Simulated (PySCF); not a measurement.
# GeH2ClO (SMILES [O][GeH2][Cl]): levels of theory compared

Wanted: a comparison of 3 runs (UHF-D3(0)/LANL2DZ, UHF/LANL2DZ) of GeH2ClO. Input form: a Python script.

The calculation is run with PySCF 2.14.0.

3 further runs of the same task are left out: 2 that didn't finish, 1 set aside as unsound or not needed.

**1. The system as given**

GeH2ClO: 5 atoms, total charge 0, spin state doublet. As SMILES, `[O][GeH2][Cl]`. The shape is that of a PBE0-D4/def2-TZVP optimisation.

Bond lengths: O1–Ge2 1.781 Å, Ge2–Cl3 2.144 Å, Ge2–H4 1.531 Å, Ge2–H5 1.531 Å. Angles: O1–Ge2–Cl3 110.8°, O1–Ge2–H4 106.5°, O1–Ge2–H5 106.5°, Cl3–Ge2–H4 108.2°, Cl3–Ge2–H5 108.2°, H4–Ge2–H5 116.7°.

**2. The energy at UHF-D3(0)/LANL2DZ (core potential) (run 1)**

File input.py:

```python
from pyscf import gto

mol = gto.M(
    atom='''
O   -0.272400  -0.591800   1.625500
Ge   0.123700  -0.081200  -0.034500
Cl  -1.347100   1.290100  -0.778900
H    0.081000  -1.343800  -0.899000
H    1.464600   0.653000   0.045400
''',
    max_memory=1860,
    basis='lanl2dz',
    verbose=3,
    spin=1,
    ecp={'Ge': 'lanl2dz', 'Cl': 'lanl2dz'},
)

mf = mol.UHF()
mf.disp = 'd3zero'
mf.kernel()

etot = mf.e_tot
print(f'total energy: {etot:.8f} hartree')
mf.analyze()
```

Command:

```
OMP_NUM_THREADS=1 python input.py
```

The program printed:

```text
converged SCF energy = -94.3532255389083  <S^2> = 0.75760251  2S+1 = 2.0075881
total energy: -94.35322554 hartree
**** MO energy ****
                             alpha | beta                alpha | beta
MO #1   energy= -20.6374272077859  | -20.595763674079   occ= 1 | 1
MO #2   energy= -1.37603641904957  | -1.21364978030828  occ= 1 | 1
MO #3   energy= -1.09804077866112  | -1.09762766379007  occ= 1 | 1
MO #4   energy= -0.760197330577018 | -0.748149956048703 occ= 1 | 1
MO #5   energy= -0.673221779259215 | -0.563001565795005 occ= 1 | 1
MO #6   energy= -0.59482854407967  | -0.559142471155528 occ= 1 | 1
MO #7   energy= -0.5838674089613   | -0.540831093459218 occ= 1 | 1
MO #8   energy= -0.549366369509816 | -0.48373740653121  occ= 1 | 1
MO #9   energy= -0.507093473105854 | -0.471194158147236 occ= 1 | 1
MO #10  energy= -0.476440842608041 | -0.466612222018836 occ= 1 | 1
MO #11  energy= -0.466437563234629 | 0.0560235471128934 occ= 1 | 0
MO #12  energy= 0.107233125006687  | 0.107840375756013  occ= 0 | 0
MO #13  energy= 0.115397120346091  | 0.124225550725359  occ= 0 | 0
MO #14  energy= 0.173321570705966  | 0.180352101030422  occ= 0 | 0
MO #15  energy= 0.216899864826924  | 0.26339861439482   occ= 0 | 0
MO #16  energy= 0.356455757021489  | 0.358508993012336  occ= 0 | 0
MO #17  energy= 0.382813658953317  | 0.380916585042737  occ= 0 | 0
MO #18  energy= 0.482721941411032  | 0.490978026711339  occ= 0 | 0
MO #19  energy= 0.833347693367061  | 0.864540861438527  occ= 0 | 0
MO #20  energy= 0.850306887860697  | 0.922503226384723  occ= 0 | 0
MO #21  energy= 0.909303777731772  | 0.933947463838896  occ= 0 | 0
MO #22  energy= 0.946841980686806  | 0.946920634030692  occ= 0 | 0
MO #23  energy= 0.990038660391605  | 1.00370378889426   occ= 0 | 0
MO #24  energy= 0.992231483585949  | 1.07015440227682   occ= 0 | 0
MO #25  energy= 1.1038459765631    | 1.10927170147695   occ= 0 | 0
MO #26  energy= 1.26918056596981   | 1.27596050392644   occ= 0 | 0
MO #27  energy= 1.6123811780479    | 1.66027330446833   occ= 0 | 0
MO #28  energy= 6.48578360371239   | 6.48529893307459   occ= 0 | 0
MO #29  energy= 18.8800176704618   | 18.8798195071023   occ= 0 | 0

To work with the spin densities directly, `use mulliken_meta_spin()` only printing them here.

 ** Mulliken spin pop alpha/beta on meta-lowdin orthogonal AOs **
 ** Mulliken Spin Density (per atom)  **
spin density of  0 O =      1.04036
spin density of  1 Ge =     -0.07753
spin density of  2 Cl =     -0.01056
spin density of  3 H =      0.02386
spin density of  4 H =      0.02386
 ** Mulliken pop alpha/beta on meta-lowdin orthogonal AOs **
 ** Mulliken atomic charges   ( Nelec_alpha | Nelec_beta ) **
charge of  0O =     -0.50247  (     4.77142      3.73105 )
charge of  1Ge =      1.19463  (     1.36392      1.44145 )
charge of  2Cl =     -0.13337  (     3.56141      3.57197 )
charge of  3H =     -0.27940  (     0.65163      0.62777 )
charge of  4H =     -0.27940  (     0.65163      0.62777 )
Dipole moment(X, Y, Z, Debye):  2.68694, -1.15260, -1.50044
```

It took 0.77 s on 1 thread of Arm Neoverse V2, shared host; peak memory 0.12 GiB.

**3. A single-point energy at UHF-D3(0)/LANL2DZ (density fitting, core potential) (run 2)**

File run.py:

```python
# [O][GeH2][Cl]
from pyscf import gto

system = gto.Mole()
system.atom = '''
O   -0.272400  -0.591800   1.625500
Ge   0.123700  -0.081200  -0.034500
Cl  -1.347100   1.290100  -0.778900
H    0.081000  -1.343800  -0.899000
H    1.464600   0.653000   0.045400
'''
system.verbose = 3
system.ecp = {'Ge': 'lanl2dz', 'Cl': 'lanl2dz'}
system.spin = 1
system.max_memory = 1860
system.basis = 'lanl2dz'
system.charge = 0
system.build()

mf = system.UHF()
mf = mf.density_fit()
mf.disp = 'd3zero'
mf.kernel()

energy = mf.e_tot
print('E = %.10f Eh' % energy)
dip = mf.dip_moment()
pop, q = mf.mulliken_pop()
```

Command:

```
OMP_NUM_THREADS=1 python run.py
```

The program printed:

```text
WARN: Even tempered Gaussians are generated as DF auxbasis for  H Ge Cl O

converged SCF energy = -94.3535911142534  <S^2> = 0.75754748  2S+1 = 2.0075333
E = -94.3535911143 Eh
Dipole moment(X, Y, Z, Debye):  2.70544, -1.16251, -1.50659
 ** Mulliken pop       alpha | beta **
pop of  0 O 1s        1.00000 | 1.00015
pop of  0 O 2s        0.49909 | 0.46566
pop of  0 O 3s        0.48849 | 0.50710
pop of  0 O 2px       0.70250 | 0.46835
pop of  0 O 2py       0.70752 | 0.25951
pop of  0 O 2pz       0.61494 | 0.46816
pop of  0 O 3px       0.27206 | 0.22215
pop of  0 O 3py       0.26083 | 0.12487
pop of  0 O 3pz       0.23326 | 0.21401
pop of  1 Ge 4s        0.14158 | 0.14629
pop of  1 Ge 5s        0.46573 | 0.48633
pop of  1 Ge 4px       0.24661 | 0.25908
pop of  1 Ge 4py       0.26265 | 0.27655
pop of  1 Ge 4pz       0.19193 | 0.22767
pop of  1 Ge 5px       0.03632 | 0.04394
pop of  1 Ge 5py       0.04440 | 0.05436
pop of  1 Ge 5pz       0.02299 | 0.02503
pop of  2 Cl 3s        0.57824 | 0.57864
pop of  2 Cl 4s        0.40622 | 0.40554
pop of  2 Cl 3px       0.41808 | 0.41924
pop of  2 Cl 3py       0.42353 | 0.42578
pop of  2 Cl 3pz       0.44541 | 0.44874
pop of  2 Cl 4px       0.45398 | 0.45392
pop of  2 Cl 4py       0.46047 | 0.46076
pop of  2 Cl 4pz       0.49920 | 0.49968
pop of  3 H 1s        0.24124 | 0.22938
pop of  3 H 2s        0.32075 | 0.29987
pop of  4 H 1s        0.24124 | 0.22937
pop of  4 H 2s        0.32076 | 0.29988
In total            11.00000 | 10.00000
 ** Mulliken atomic charges   ( Nelec_alpha | Nelec_beta ) **
charge of  0O =     -0.50865  (     4.77869      3.72996 )
charge of  1Ge =      1.06855  (     1.41220      1.51925 )
charge of  2Cl =     -0.37742  (     3.68512      3.69230 )
charge of  3H =     -0.09124  (     0.56199      0.52925 )
charge of  4H =     -0.09124  (     0.56200      0.52925 )
```

Wall time 0.66 s (1 thread of Arm Neoverse V2, shared host); peak memory 0.12 GiB.

**4. The energy at UHF/LANL2DZ (core potential) (run 3)**

File job.py:

```python
from pyscf import gto, scf

mol = gto.M(
    atom='''
O       -0.272400      -0.591800       1.625500
Ge       0.123700      -0.081200      -0.034500
Cl      -1.347100       1.290100      -0.778900
H        0.081000      -1.343800      -0.899000
H        1.464600       0.653000       0.045400
''',
    ecp={'Ge': 'lanl2dz', 'Cl': 'lanl2dz'},
    basis='lanl2dz',
    charge=0,
    max_memory=1860,
    verbose=3,
    spin=1,
)

calc0 = scf.UHF(mol)
calc0.kernel()

e_final = calc0.e_tot
print('Final energy', e_final)
dip = calc0.dip_moment()
pop, q = calc0.mulliken_pop()
```

Command:

```
OMP_NUM_THREADS=1 python job.py
```

The program printed:

```text
converged SCF energy = -94.3502088294096  <S^2> = 0.75760251  2S+1 = 2.0075881
Final energy -94.35020882940955
Dipole moment(X, Y, Z, Debye):  2.68694, -1.15260, -1.50044
 ** Mulliken pop       alpha | beta **
pop of  0 O 1s        1.00000 | 1.00015
pop of  0 O 2s        0.49910 | 0.46568
pop of  0 O 3s        0.48861 | 0.50721
pop of  0 O 2px       0.70244 | 0.46822
pop of  0 O 2py       0.70749 | 0.25948
pop of  0 O 2pz       0.61490 | 0.46804
pop of  0 O 3px       0.27185 | 0.22201
pop of  0 O 3py       0.26058 | 0.12476
pop of  0 O 3pz       0.23279 | 0.21357
pop of  1 Ge 4s        0.14170 | 0.14640
pop of  1 Ge 5s        0.46624 | 0.48678
pop of  1 Ge 4px       0.24650 | 0.25884
pop of  1 Ge 4py       0.26251 | 0.27638
pop of  1 Ge 4pz       0.19196 | 0.22776
pop of  1 Ge 5px       0.03731 | 0.04487
pop of  1 Ge 5py       0.04544 | 0.05541
pop of  1 Ge 5pz       0.02330 | 0.02539
pop of  2 Cl 3s        0.57814 | 0.57854
pop of  2 Cl 4s        0.40642 | 0.40575
pop of  2 Cl 3px       0.41785 | 0.41909
pop of  2 Cl 3py       0.42329 | 0.42563
pop of  2 Cl 3pz       0.44536 | 0.44874
pop of  2 Cl 4px       0.45341 | 0.45345
pop of  2 Cl 4py       0.45986 | 0.46027
pop of  2 Cl 4pz       0.49909 | 0.49965
pop of  3 H 1s        0.24090 | 0.22897
pop of  3 H 2s        0.32104 | 0.29999
pop of  4 H 1s        0.24090 | 0.22897
pop of  4 H 2s        0.32104 | 0.30000
In total            11.00000 | 10.00000
 ** Mulliken atomic charges   ( Nelec_alpha | Nelec_beta ) **
charge of  0O =     -0.50688  (     4.77775      3.72913 )
charge of  1Ge =      1.06321  (     1.41496      1.52183 )
charge of  2Cl =     -0.37452  (     3.68341      3.69111 )
charge of  3H =     -0.09091  (     0.56194      0.52897 )
charge of  4H =     -0.09091  (     0.56194      0.52896 )
```

Run time: 0.58 s. Hardware: 1 thread of Arm Neoverse V2, shared host; peak memory 0.12 GiB.

**5. The series**

```
run                                                level  integral approximation  energy (Eh)  dipole moment (D)  HOMO energy (eV)  LUMO energy (eV)  wall time
  1                   UHF-D3(0)/LANL2DZ (core potential)                    none   -94.353226               3.29            -12.69              1.52     0.77 s
  2  UHF-D3(0)/LANL2DZ (density fitting, core potential)                    auto   -94.353591               3.31            -12.69              1.56     0.66 s
  3                         UHF/LANL2DZ (core potential)                    none   -94.350209               3.29            -12.69              1.52     0.58 s
```

**6. Summary of results**

| quantity | value |
| --- | --- |
| run 3: total energy | -94.35021 Eh |
| run 3: dipole moment | 3.29 D |
| run 3: HOMO energy (highest over α and β) | -12.69 eV |
| run 3: LUMO energy (lowest over α and β) | 1.52 eV |
| run 3: ⟨S²⟩ | 0.758 |

All runs together took 2 s, the longest 0.77 s.
